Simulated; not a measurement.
# Mn3B4W: one candidate structure

Where does Mn3B4W go from the start given, VCu3S4 type (P-43m, No. 215)?

Method: DFT PBE, scalar-relativistic, plane waves, PAW.

1 further run of the same task is left out (it didn't finish).

## Step 1: The system as given

The structure is cubic, space group P-43m (No. 215). The conventional cell has a = 4.271 Å, b = 4.271 Å, c = 4.271 Å, α = 90.00°, β = 90.00°, γ = 90.00°. Mn (site symmetry -42m) is surrounded by 4 B at 1.82 Å. B (site symmetry 3m) has 1 W at 1.74 Å and 3 Mn at 1.82 Å in its first shell of neighbours. W (site symmetry -43m) is surrounded by 4 B at 1.74 Å.

Coordinates:

```xyz
8
Lattice="4.2711 0.0000 0.0000 0.0000 4.2711 0.0000 0.0000 0.0000 4.2711" Properties=species:S:1:pos:R:3 pbc="T T T"
Mn    2.1356    0.0000    0.0000
Mn    0.0000    2.1356    0.0000
Mn    0.0000    0.0000    2.1356
B     1.0037    1.0037    1.0037
B     1.0037    3.2674    3.2674
B     3.2674    3.2674    1.0037
B     3.2674    1.0037    3.2674
W     0.0000    0.0000    0.0000
```

## Step 2: Probe: one point at the start

File input.yaml:

```yaml
crystal:
  lattice:
    - [4.2711004007, 0.0, 0.0]
    - [0.0, 4.2711004007, 0.0]
    - [0.0, 0.0, 4.2711004007]
  atoms:
    - { symbol: Mn, position: [0.5, 0.0, 0.0], spin: 4.0 }
    - { symbol: Mn, position: [0.0, 0.5, 0.0], spin: 4.0 }
    - { symbol: Mn, position: [0.0, 0.0, 0.5], spin: 4.0 }
    - { symbol: B, position: [0.235, 0.235, 0.235] }
    - { symbol: B, position: [0.235, 0.765, 0.765] }
    - { symbol: B, position: [0.765, 0.765, 0.235] }
    - { symbol: B, position: [0.765, 0.235, 0.765] }
    - { symbol: W, position: [0.0, 0.0, 0.0] }
basis:
  ecutwfc: 420
kpoints:
  mp_grid: { grid: [4, 4, 4] }
hamiltonian:
  xc: pbe
scf:
  occupations: { method: gaussian, width: 0.1 }
  lower_state_search: "off"
output:
  forces: true
  stress: true
  eigenvalues: true
  populations: true
magnetization:
  spin_polarized: true
```

On the command line:

```sh
dft run input.yaml --threads 1 --pin off --max-ram 2560MiB --backend cpu --events-out ev --progress --plain --runs-dir out
```

Log, cut to the lines that bear on the results:

```text
Warning: RAYON_NUM_THREADS=1 ignored (pool sized by the plan → 1); use --threads N
[...]
Pseudopotentials: kind: paw
Pseudopotential: Mn, paw, valence charge 15, recommended cutoff 420 eV (normal), Mn.paw
Pseudopotential: B, paw, valence charge 3, recommended cutoff 420 eV (normal), B.paw
Pseudopotential: W, paw, valence charge 14, recommended cutoff 420 eV (normal), W.paw
Functional definition: PBE
[...]
Crystal: 8 atoms, lattice volume = 77.915 Å³
Basis set: ecut = 420 eV, 1503 PW (Γ), exchange–correlation on 60×60×60 points (8 copies of the dense FFT grid, shifted against one another)
Bands: 50, of which v1, the nominal top of the filled ones, is band 36 counted from 1 (35 counted from 0)
Symmetry: 24 space group operations
Space group: P-43m (ITA 215), of the structure as read, at distance tolerance 4.3e-5 Å
Magnetic group: BNS 215.70 (UNI 1572), of the structure as read, at distance tolerance 4.3e-5 Å
k-points: 10 of 64 (time reversal used)
[...]
Starting moments: Σ|m| = 12 μB on 3 of 8 sites
[...]
SCF iter   1: F=—  HF=-22680.666063 eV  |F-HF|=—  |Δ(HF+E_count)|=         —  Δρ=1.38e-1 (↑1.16e-1 ↓1.38e-1)  dr2=1.92e1  dr2_m=8.88e0  M=6.502 μB ∫|m|=7.169 μB  β_m=0.30  ethr=3.10e-3  ⟨swp⟩=7.0  Hψ=4027  notcnv=0  defer=1
[...]
spin=Collinear: Kerker preconditioning applied to the charge; magnetization (m = ρ↑ − ρ↓) channel mixes plain (no charge-response kernel on spin).
[...]
SCF converged after 17 iterations
Magnetization: 1.8436 μB (36.4218 up, 34.5782 down)
Absolute magnetization: 2.1729 μB (∫|ρ↑−ρ↓|, with the PAW one-centre terms)
Spin contamination: 0.0685 ħ² per cell (⟨S²⟩ above its minimum at these occupations)
[...]
Free energy (F): -22677.591807 eV
[...]
E sigma→0 (E₀):  -22677.582149 eV
Entropy (-TS):   -0.019316 eV (-2.414 meV/atom)
Fermi energy:    15.623963 eV
[...]
--- Forces (eV/Å), atoms counted from 1 ---
  atom   1  Mn     0.00000000    -0.00000000     0.00000000
  atom   2  Mn     0.00000000     0.00000000    -0.00000000
  atom   3  Mn     0.00000000    -0.00000000     0.00000000
  atom   4  B      8.54924400     8.54924400     8.54924400
  atom   5  B      8.54924400    -8.54924400    -8.54924400
  atom   6  B     -8.54924400    -8.54924400     8.54924400
  atom   7  B     -8.54924400     8.54924400    -8.54924400
  atom   8  W     -0.00000000     0.00000000     0.00000000
[...]
--- Stress (GPa, compression-positive) ---
      155.941850      -0.000000      -0.000000
       -0.000000     155.941850      -0.000000
        0.000000      -0.000000     155.941850
  P = ⅓ Tr σ = 155.9419 GPa (1559.419 kbar)
--- Band table (eV; the first three rows and the last of 20) ---
[...]
--- Löwdin populations: 8 sites ---
  site symbol       q [e]    m [muB]
     0     Mn     14.5512     0.6752
     1     Mn     14.5512     0.6752
     2     Mn     14.5512     0.6752
     3      B      3.3477    -0.0533
     4      B      3.3477    -0.0533
     5      B      3.3477    -0.0533
     6      B      3.3477    -0.0533
     7      W     13.6109     0.0307
  spilling = 0.004852 (of n_electrons = 71.000000)
```

Run time: 17 s. Hardware: 1 thread of Arm Neoverse V2, shared host; peak memory 0.35 GiB.

Site by site:

```tsv
atom	moment in the atom's sphere (μB)	Löwdin electrons
Mn1	0.54	14.55
Mn2	0.54	14.55
Mn3	0.54	14.55
B4	-0.02	3.35
B5	-0.02	3.35
B6	-0.02	3.35
B7	-0.02	3.35
W8	0.01	13.61
```

The Löwdin counts miss 0.34 of the 71 electrons, which the atomic orbitals do not span, so they are no charges.

Read-out: pressure 155.9 GPa, largest force 14.81 eV/Å, gap on this mesh none (metal). Stress or forces are large, so a loose relaxation on a coarse mesh comes first.

## Step 3: A loose first relaxation

input.yaml: that of step 2 with these lines changed.

```diff
@@ -6,5 +6,5 @@
   atoms:
-    - { symbol: Mn, position: [0.5, 0.0, 0.0], spin: 4.0 }
-    - { symbol: Mn, position: [0.0, 0.5, 0.0], spin: 4.0 }
-    - { symbol: Mn, position: [0.0, 0.0, 0.5], spin: 4.0 }
+    - { symbol: Mn, position: [0.5, 0.0, 0.0], spin: 0.59 }
+    - { symbol: Mn, position: [0.0, 0.5, 0.0], spin: 0.59 }
+    - { symbol: Mn, position: [0.0, 0.0, 0.5], spin: 0.59 }
     - { symbol: B, position: [0.235, 0.235, 0.235] }
@@ -30 +30,6 @@
   spin_polarized: true
+relax:
+  adjacent_minimum: "off"
+  f_tol: 0.04
+  max_steps: 70
+  cell: { stress_tol: 0.4 }
```

On the command line:

```sh
dft run input.yaml --threads 1 --pin off --max-ram 2560MiB --backend cpu --events-out ev --progress --plain --runs-dir out
```

Log:

```text
Warning: RAYON_NUM_THREADS=1 ignored (pool sized by the plan → 1); use --threads N
Engine: dft, aarch64-unknown-linux-gnu
[... 5 set-up lines as earlier in the session ...]
  parameter kappa = 0.804
  parameter beta = 0.06672455060314922
  exchange = pbe_x(kappa = kappa, mu = beta*pi^2/3)
  correlation = pbe_c(beta = beta)
Crystal: 8 atoms, lattice volume = 77.915 Å³
Basis set: ecut = 420 eV, 1503 PW (Γ), exchange–correlation on 60×60×60 points (8 copies of the dense FFT grid, shifted against one another)
Bands: 45, of which v1, the nominal top of the filled ones, is band 36 counted from 1 (35 counted from 0)
[... 2 set-up lines as earlier in the session ...]
Magnetic group: BNS 215.70 (UNI 1572), of the structure as read, at distance tolerance 4.3e-5 Å
k-points: 10 of 64 (time reversal used)
Non-local potential: Mn, projectors of the file, l = 0: 3, l = 1: 2, l = 2: 3, l = 3: 1
Non-local potential: B, projectors of the file, l = 0: 2, l = 1: 2, l = 2: 1
Non-local potential: W, projectors of the file, l = 0: 3, l = 1: 2, l = 2: 2, l = 3: 1
PAW form: soft (Blöchl's): semilocal exchange-correlation on the pseudo side does not see the compensation charge
PAW one-centre angular grid: Mn, 590 points (default); XC on 64 Gauss nodes
PAW one-centre angular grid: B, 110 points (default); XC on 64 Gauss nodes
PAW one-centre angular grid: W, 590 points (default); XC on 64 Gauss nodes
Initial density: superposition of atomic densities (chi_scale 0.1, normalization cell, long waves kept (reshape's long-wave potential 0.00 eV rms))
Starting moments: Σ|m| = 1.77 μB on 3 of 8 sites
Initial wavefunctions: pseudopotential atomic-orbital guess
Functional: x = pbe(κ = 0.804, μ = 0.2195149727645171), c = pbe(β = 0.06672455060314922)
SCF iter   1: F=—  HF=-22683.983077 eV  |F-HF|=—  |Δ(HF+E_count)|=         —  Δρ=6.45e-2 (↑5.99e-2 ↓6.45e-2)  dr2=1.78e1  dr2_m=1.13e-1  M=1.712 μB ∫|m|=1.824 μB  β_m=1.00  ethr=3.10e-3  ⟨swp⟩=6.7  Hψ=3658  notcnv=0
preconditioner: auto → Kerker (q_TF=auto, 2.686 Å⁻¹)  [metal: Δε(μ)=0.011 eV  Ē_g=6.586 eV  σ=0.100 eV  W_gap=0.06  n_scr=26 (ndim 8)  ℏωp=26.3 eV  f_vac=0.000  D(μ)=7.99/eV (n_scr^D=92)]
spin=Collinear: Kerker preconditioning applied to the charge; magnetization (m = ρ↑ − ρ↓) channel mixes plain (no charge-response kernel on spin).
SCF iter   2: F=—  HF=-22681.454839 eV  |F-HF|=—  |Δ(HF+E_count)|=    2.53e0  Δρ=4.68e-2 (↑4.57e-2 ↓4.68e-2)  dr2=1.10e1  dr2_m=1.75e-2  M=1.818 μB ∫|m|=2.008 μB  β_m=1.00  ethr=3.10e-3  ⟨swp⟩=2.5  Hψ=1517  notcnv=0  defer=38
SCF iter   3: F=—  HF=-22677.746050 eV  |F-HF|=—  |Δ(HF+E_count)|=    3.71e0  Δρ=1.82e-2 (↑1.82e-2 ↓1.32e-2)  dr2=1.37e0  dr2_m=8.02e-3  M=1.941 μB ∫|m|=2.125 μB  β_m=1.00  ethr=3.10e-3  ⟨swp⟩=4.0  Hψ=2042  notcnv=0  defer=38
SCF iter   4: F=—  HF=-22677.605656 eV  |F-HF|=—  |Δ(HF+E_count)|=   1.40e-1  Δρ=1.12e-2 (↑1.12e-2 ↓1.06e-2)  dr2=4.40e-1  dr2_m=5.83e-4  M=1.869 μB ∫|m|=2.116 μB  β_m=1.00  ethr=1.92e-3  ⟨swp⟩=2.2  Hψ=1195  notcnv=0  defer=37
SCF iter   5: F=—  HF=-22677.571428 eV  |F-HF|=—  |Δ(HF+E_count)|=   3.42e-2  Δρ=7.51e-3 (↑7.51e-3 ↓6.55e-3)  dr2=1.30e-1  dr2_m=4.29e-4  M=1.816 μB ∫|m|=2.095 μB  β_m=0.30  ethr=6.19e-4  ⟨swp⟩=2.1  Hψ=1343  notcnv=0  defer=37
Mixer restart at iter 5: flushing history
spin-set hold released at iteration 5 (site moments contracting): the magnetisation degrees of freedom join the quasi-Newton model from the next iteration; the mixer history was flushed
SCF iter   6: F=—  HF=-22677.578478 eV  |F-HF|=—  |Δ(HF+E_count)|=   7.05e-3  Δρ=3.36e-3 (↑3.25e-3 ↓3.36e-3)  dr2=4.68e-2  dr2_m=1.77e-4  M=1.835 μB ∫|m|=2.124 μB  β_m=0.39  ethr=1.83e-4  ⟨swp⟩=2.0  Hψ=1244  notcnv=0  defer=37
SCF iter   7: F=—  HF=-22677.585999 eV  |F-HF|=—  |Δ(HF+E_count)|=   7.52e-3  Δρ=3.16e-3 (↑2.82e-3 ↓3.16e-3)  dr2=3.30e-2  dr2_m=2.08e-4  M=1.832 μB ∫|m|=2.131 μB  β_m=0.59  ethr=6.60e-5  ⟨swp⟩=1.5  Hψ=960  notcnv=0  defer=37
SCF iter   8: F=—  HF=-22677.592077 eV  |F-HF|=—  |Δ(HF+E_count)|=   6.08e-3  Δρ=1.92e-3 (↑1.92e-3 ↓1.16e-3)  dr2=1.12e-2  dr2_m=2.47e-4  M=1.848 μB ∫|m|=2.165 μB  β_m=0.80  ethr=4.65e-5  ⟨swp⟩=1.9  Hψ=1134  notcnv=0  defer=37
SCF iter   9: F=—  HF=-22677.591783 eV  |F-HF|=—  |Δ(HF+E_count)|=   2.95e-4  Δρ=3.74e-4 (↑3.74e-4 ↓3.67e-4)  dr2=6.72e-4  dr2_m=6.47e-6  M=1.847 μB ∫|m|=2.174 μB  β_m=0.87  ethr=1.58e-5  ⟨swp⟩=1.8  Hψ=1042  notcnv=0  defer=37
SCF iter  10: F=—  HF=-22677.591818 eV  |F-HF|=—  |Δ(HF+E_count)|=   3.58e-5  Δρ=3.99e-4 (↑3.99e-4 ↓1.91e-4)  dr2=2.13e-4  dr2_m=1.32e-5  M=1.843 μB ∫|m|=2.173 μB  β_m=0.93  ethr=9.46e-7  ⟨swp⟩=2.0  Hψ=1169  notcnv=0  defer=37
SCF iter  11: F=—  HF=-22677.591793 eV  |F-HF|=—  |Δ(HF+E_count)|=   2.59e-5  Δρ=6.85e-5 (↑6.85e-5 ↓3.05e-5)  dr2=4.60e-6  dr2_m=9.84e-7  M=1.844 μB ∫|m|=2.172 μB  β_m=0.97  ethr=2.99e-7  ⟨swp⟩=2.0  Hψ=1039  notcnv=0  defer=37
SCF iter  12: F=—  HF=-22677.591807 eV  |F-HF|=—  |Δ(HF+E_count)|=   1.41e-5  Δρ=2.24e-5 (↑1.59e-5 ↓2.24e-5)  dr2=1.05e-6  dr2_m=1.44e-8  M=1.844 μB ∫|m|=2.172 μB  β_m=0.98  ethr=6.47e-9  ⟨swp⟩=2.0  Hψ=1318  notcnv=0  defer=37
iter 13 did not close the SCF: its close was put off for a magnetic moment that had not settled (scf_convergence_deferred on its scf_iter line)
SCF iter  13: F=-22677.591807 eV  HF=-22677.591807 eV  |F-HF|=3.65e-8  |Δ(HF+E_count)|=   7.73e-8  Δρ=7.91e-6 (↑7.91e-6 ↓3.54e-6)  dr2=9.59e-8  dr2_m=6.92e-9  M=1.844 μB ∫|m|=2.171 μB  β_m=0.99  ethr=1.41e-10  ⟨swp⟩=10.2  Hψ=4267  notcnv=0
iter 14 did not close the SCF: its close was put off until two iterations running show no level that it waits for move by more than its bar (scf_convergence_deferred on its scf_iter line)
SCF iter  14: F=-22677.591807 eV  HF=-22677.591807 eV  |F-HF|=1.09e-11  |Δ(HF+E_count)|=   9.62e-9  Δρ=2.52e-6 (↑2.52e-6 ↓1.46e-6)  dr2=6.65e-9  dr2_m=1.07e-9  M=1.844 μB ∫|m|=2.171 μB  β_m=0.88  ethr=1.35e-10  ⟨swp⟩=2.1  Hψ=2655  notcnv=0
SCF iter  15: F=-22677.591807 eV  HF=-22677.591807 eV  |F-HF|=0.00e0  |Δ(HF+E_count)|=   1.84e-9  Δρ=4.13e-7 (↑2.89e-7 ↓4.13e-7)  dr2=3.38e-10  dr2_m=2.00e-11  M=1.844 μB ∫|m|=2.171 μB  ethr=9.36e-12  ⟨swp⟩=2.0  Hψ=2512  notcnv=0
SCF 1 converged in 15 iterations: F = -22677.591807 eV  dr2 = 3.38e-10
relax step   1: F+E_penalty+E_count = -22677.59180685 eV  Δ(F+E_penalty+E_count) = +0.000e0 eV  max|allowed force component| = 8.549e0 eV/Å  Δτ_max = 0.0000 Å  P = +155.942 GPa  Ω = 77.915 Å³  (15 SCF iters, dr2 threshold 1.00e-7 eV, accepted)
[... from here on, the SCF cycles and remarks between the steps are left out ...]
relax step   2: F+E_penalty+E_count = -22688.93332249 eV  Δ(F+E_penalty+E_count) = -1.134e1 eV  max|allowed force component| = 4.169e0 eV/Å  Δτ_max = 0.0713 Å  P = +68.730 GPa  Ω = 90.108 Å³  energy of the carried Pulay correction = -1.285e-2 eV  (12 SCF iters, dr2 threshold 8.00e-7 eV, accepted)
relax step   3: F+E_penalty+E_count = -22693.65610500 eV  Δ(F+E_penalty+E_count) = -4.723e0 eV  max|allowed force component| = 1.242e0 eV/Å  Δτ_max = 0.0969 Å  P = +19.547 GPa  Ω = 101.199 Å³  energy of the carried Pulay correction = -2.302e-2 eV  (11 SCF iters, dr2 threshold 8.00e-7 eV, accepted)
relax step   4: F+E_penalty+E_count = -22694.29734789 eV  Δ(F+E_penalty+E_count) = -6.412e-1 eV  max|allowed force component| = 3.817e-1 eV/Å  Δτ_max = 0.0445 Å  P = +4.773 GPa  Ω = 106.317 Å³  energy of the carried Pulay correction = -2.732e-2 eV  (11 SCF iters, dr2 threshold 8.00e-7 eV, accepted)
relax step   5: F+E_penalty+E_count = -22694.37220481 eV  Δ(F+E_penalty+E_count) = -7.486e-2 eV  max|allowed force component| = 3.508e-2 eV/Å  Δτ_max = 0.0389 Å  P = -0.724 GPa  Ω = 107.556 Å³  energy of the carried Pulay correction = -2.832e-2 eV  (8 SCF iters, dr2 threshold 8.00e-7 eV, accepted)
relax step   6: F+E_penalty+E_count = -22694.38025410 eV  Δ(F+E_penalty+E_count) = -8.049e-3 eV  max|allowed force component| = 2.135e-2 eV/Å  Δτ_max = 0.0156 Å  P = -0.414 GPa  Ω = 106.481 Å³  energy of the carried Pulay correction = -2.745e-2 eV  (7 SCF iters, dr2 threshold 8.00e-7 eV, accepted)
relax step   7: F+E_penalty+E_count = -22694.38573303 eV  Δ(F+E_penalty+E_count) = -5.479e-3 eV  max|allowed force component| = 8.405e-3 eV/Å  Δτ_max = 0.0223 Å  P = +0.030 GPa  Ω = 104.984 Å³  energy of the carried Pulay correction = -2.622e-2 eV  (7 SCF iters, dr2 threshold 4.28e-7 eV, accepted)
relax step   8: F+E_penalty+E_count = -22694.48909910 eV  Δ(F+E_penalty+E_count) = -1.034e-1 eV  max|allowed force component| = 1.938e-3 eV/Å  Δτ_max = 0.0000 Å  P = +1.392 GPa  Ω = 104.984 Å³  stress off target by 1.39e0 GPa  SCF on the basis re-selected at this cell (its energy is not comparable with the rows above)  (8 SCF iters)
relax step   9: F+E_penalty+E_count = -22694.50517509 eV  Δ(F+E_penalty+E_count) = -1.608e-2 eV  max|allowed force component| = 4.635e-3 eV/Å  Δτ_max = 0.0375 Å  P = +0.450 GPa  Ω = 107.941 Å³  energy of the carried Pulay correction = -2.082e-3 eV  (8 SCF iters, dr2 threshold 8.00e-7 eV, accepted)
relax step  10: F+E_penalty+E_count = -22694.50588699 eV  Δ(F+E_penalty+E_count) = -7.119e-4 eV  max|allowed force component| = 1.416e-2 eV/Å  Δτ_max = 0.0236 Å  P = +0.081 GPa  Ω = 109.736 Å³  energy of the carried Pulay correction = -3.598e-3 eV  (8 SCF iters, dr2 threshold 5.05e-7 eV, accepted)
relax step  11: F+E_penalty+E_count = -22694.50899977 eV  Δ(F+E_penalty+E_count) = -3.113e-3 eV  max|allowed force component| = 1.393e-2 eV/Å  Δτ_max = 0.0000 Å  P = +0.062 GPa  Ω = 109.736 Å³  stress off target by 6.19e-2 GPa  SCF on the basis re-selected at this cell (its energy is not comparable with the rows above)  (4 SCF iters)
basis re-selected at this cell: Δ(F+E_penalty+E_count) = -3.113e-3 eV, ΔP = -0.020 GPa vs the last step (what re-selecting the basis moved, of the pressure what is left beyond the Pulay correction that the steps carried, after the strain that the cell walked since its last selection, with what the two solves' SCF thresholds leave and, on support functions, any second-order correction that the steps lacked; it is no measure of the basis error at this ecutwfc). The dense FFT grid was sized anew with the basis: this SCF ran on 36×36×36 points, the steps before it on 32×32×32, so part of this shift can come from that change (see relax.cell in the input reference). This SCF's stress stands 6.19e-2 GPa from its target on what of the cell is left free (relax.cell.stress_tol is 4.00e-1 GPa) and its largest allowed force component is 1.39e-2 eV/Å (relax.f_tol is 4.00e-2 eV/Å): within both
SCF converged after 4 iterations
Magnetization: 3.9436 μB (37.4718 up, 33.5282 down)
Absolute magnetization: 4.9407 μB (∫|ρ↑−ρ↓|, with the PAW one-centre terms)
Spin contamination: 0.2072 ħ² per cell (⟨S²⟩ above its minimum at these occupations)
Per-site moments (μB) at R_I (Å): [(1.3038342208828253, 0.8747361871054165), (1.3038342208828266, 0.8747361871054165), (1.3038342208828269, 0.8747361871054165), (-0.07129582200637817, 0.874736187105417), (-0.07129582200637832, 0.8747361871054165), (-0.0712958220063782, 0.8747361871054165), (-0.07129582200637825, 0.8747361871054165), (-0.050022989714454354, 0.9094217661376477)]
Free energy (F): -22694.509000 eV
Harris-Foulkes:  -22694.509000 eV  (|F-HF|=7.36e-9)
Internal energy: -22694.481488 eV  (E = F + TS)
E sigma→0 (E₀):  -22694.495244 eV
Entropy (-TS):   -0.027512 eV (-3.439 meV/atom)
Fermi energy:    10.163856 eV
--- Per-component energies (eV) ---
  E_band       = -1100.303894
  E_kinetic    = 1545.998335
  E_local      = -9709.397710  (includes V_loc(G=0)·N_el)
  E_nonlocal   = 773.711677
  E_hartree    = 4068.111070
  E_xc         = -729.747368
  E_vxc        = -819.022926  (∫ρ·V_xc dr)
  E_paw        = -12774.139507  (= ΣΔE_a)
  E_vpaw       = -1027.815837  (= ΣTr[D̂ρ^β])
  E_aug_tail   = -0.000115  (compensation charges beyond the density's cutoff)
  E_ewald      = -5869.017870
  E_smearing   = -0.027512  (= −TS)
  E_closure    = -0.000000  (closes the sum)
  Σ components = -22694.509000   (vs F -22694.509000, Δ=0.00e0)
--- Forces (eV/Å), atoms counted from 1 ---
  atom   1  Mn    -0.00000000     0.00000000     0.00000000
  atom   2  Mn     0.00000000     0.00000000     0.00000000
  atom   3  Mn    -0.00000000    -0.00000000     0.00000000
  atom   4  B      0.01393222     0.01393222     0.01393222
  atom   5  B      0.01393222    -0.01393222    -0.01393222
  atom   6  B     -0.01393222    -0.01393222     0.01393222
  atom   7  B     -0.01393222     0.01393222    -0.01393222
  atom   8  W      0.00000000    -0.00000000    -0.00000000
  max |Σ_I F_I| component: 2.37e-17 eV/Å
--- Stress (GPa, compression-positive) ---
        0.061903       0.000000       0.000000
        0.000000       0.061903       0.000000
        0.000000       0.000000       0.061903
  P = ⅓ Tr σ = 0.0619 GPa (0.619 kbar)
--- Band table (eV; the first three rows and the last of 20) ---
  k-point 0 ↑: bands = ["-69.4241", "-69.4195", "-69.4195", "-63.3010", "-38.2229", "-38.2229", "-38.2229", "-38.2153", "-38.2153", "-38.2153", "-38.1707", "-38.1707", "-38.1707", "-27.6940", "-27.6940", "-27.6940", "0.7422", "3.7407", "3.7407", "3.7407", "5.4042", "5.4042", "5.9609", "7.4026", "7.4026", "7.4400", "7.4400", "7.4400", "9.0295", "9.0295", "9.0295", "9.0438", "9.0438", "9.0438", "9.4752", "9.9993", "9.9993", "11.1728", "11.5779", "11.5779", "11.5779", "11.7630", "11.7630", "11.7630", "13.1447"]
[... 3 lines left out ...]
--- Relaxed structure (9 steps of the walk, 9 accepted, 2 SCFs on fresh bases) ---
  F+E_penalty+E_count = -22694.50899977 eV   max|allowed force component| = 1.393e-2 eV/Å   (the final SCF, on the basis selected at the relaxed cell)
  cell:  # Å, volume = 109.7356 Å³
    - [4.787578014520511, -2.0543252740130518e-33, -2.239695100195284e-32]
    - [-3.0814879110195774e-33, 4.787578014520511, -1.797533683796381e-32]
    - [-1.6747556498418505e-32, -1.6049406893578132e-32, 4.787578014520511]
  atoms:
    - { symbol: Mn, position: [0.5, -1.015384393499916e-19, 2.538460983749795e-19] }
    - { symbol: Mn, position: [-1.8276919082998497e-18, 0.5, 2.53846098374979e-19] }
    - { symbol: Mn, position: [-1.8276919082998486e-18, -1.0153843934999168e-19, 0.5] }
    - { symbol: B, position: [0.26586728474803195, 0.26586728474803195, 0.26586728474803195] }
    - { symbol: B, position: [0.26586728474803195, 0.7341327152519683, 0.7341327152519683] }
    - { symbol: B, position: [0.7341327152519683, 0.7341327152519683, 0.26586728474803195] }
    - { symbol: B, position: [0.7341327152519683, 0.26586728474803195, 0.7341327152519683] }
    - { symbol: W, position: [-1.82769190829985e-18, -1.0153843934999121e-19, 2.538460983749791e-19] }
--- Löwdin populations: 8 sites ---
  site symbol       q [e]    m [muB]
     0     Mn     14.3917     1.5123
     1     Mn     14.3917     1.5123
     2     Mn     14.3917     1.5123
     3      B      3.4878    -0.1323
     4      B      3.4878    -0.1323
     5      B      3.4878    -0.1323
     6      B      3.4878    -0.1323
     7      W     13.5344    -0.0688
  spilling = 0.004775 (of n_electrons = 71.000000)
```

It took 1.9 min on 1 thread of Arm Neoverse V2, shared host; peak memory 0.4 GiB.

Relaxation path:

| step | E - E(step 1) (eV/cell) | largest force component (eV/Å) | pressure (GPa) | volume (Å³) |
| --- | --- | --- | --- | --- |
| 1 | 0.0000 | 8.5493 | 155.94 | 77.91 |
| 2 | -11.3415 | 4.1686 | 68.73 | 90.11 |
| 3 | -16.0643 | 1.2416 | 19.55 | 101.20 |
| 4 | -16.7055 | 0.3817 | 4.77 | 106.32 |
| 5 | -16.7804 | 0.0351 | -0.72 | 107.56 |
| 6 | -16.7884 | 0.0214 | -0.41 | 106.48 |
| 7 | -16.7939 | 0.0084 | 0.03 | 104.98 |
| 8 | -16.8973 | 0.0019 | 1.39 | 104.98 |
| 9 | -16.9134 | 0.0046 | 0.45 | 107.94 |
| 10 | -16.9141 | 0.0142 | 0.08 | 109.74 |
| 11 | -16.9172 | 0.0139 | 0.06 | 109.74 |

Step 1 is the start. Steps 8, 11 each repeat the geometry before them on a plane-wave basis chosen anew, so the energy can jump there without any move.

|  | before | after | change |
| --- | --- | --- | --- |
| a (Å) | 4.271 | 4.788 | +12.1 % |
| b (Å) | 4.271 | 4.788 | +12.1 % |
| c (Å) | 4.271 | 4.788 | +12.1 % |
| volume (Å³/atom) | 9.74 | 13.72 | +40.8 % |
| shortest distance (Å) | 1.738 | 2.121 | +22.0 % |
| space group (0.01 Å) | P-43m | P-43m | same |

The run keeps the 24 symmetry operations of the start, so it could not have lowered the symmetry.

Per atom:

```tsv
atom	moment in the atom's sphere (μB)	Löwdin electrons
Mn1	1.30	14.39
Mn2	1.30	14.39
Mn3	1.30	14.39
B4	-0.07	3.49
B5	-0.07	3.49
B6	-0.07	3.49
B7	-0.07	3.49
W8	-0.05	13.53
```

The Löwdin counts miss 0.34 of the 71 electrons, which the atomic orbitals do not span, so they are no charges.

(Continued in part 2 of 2.)
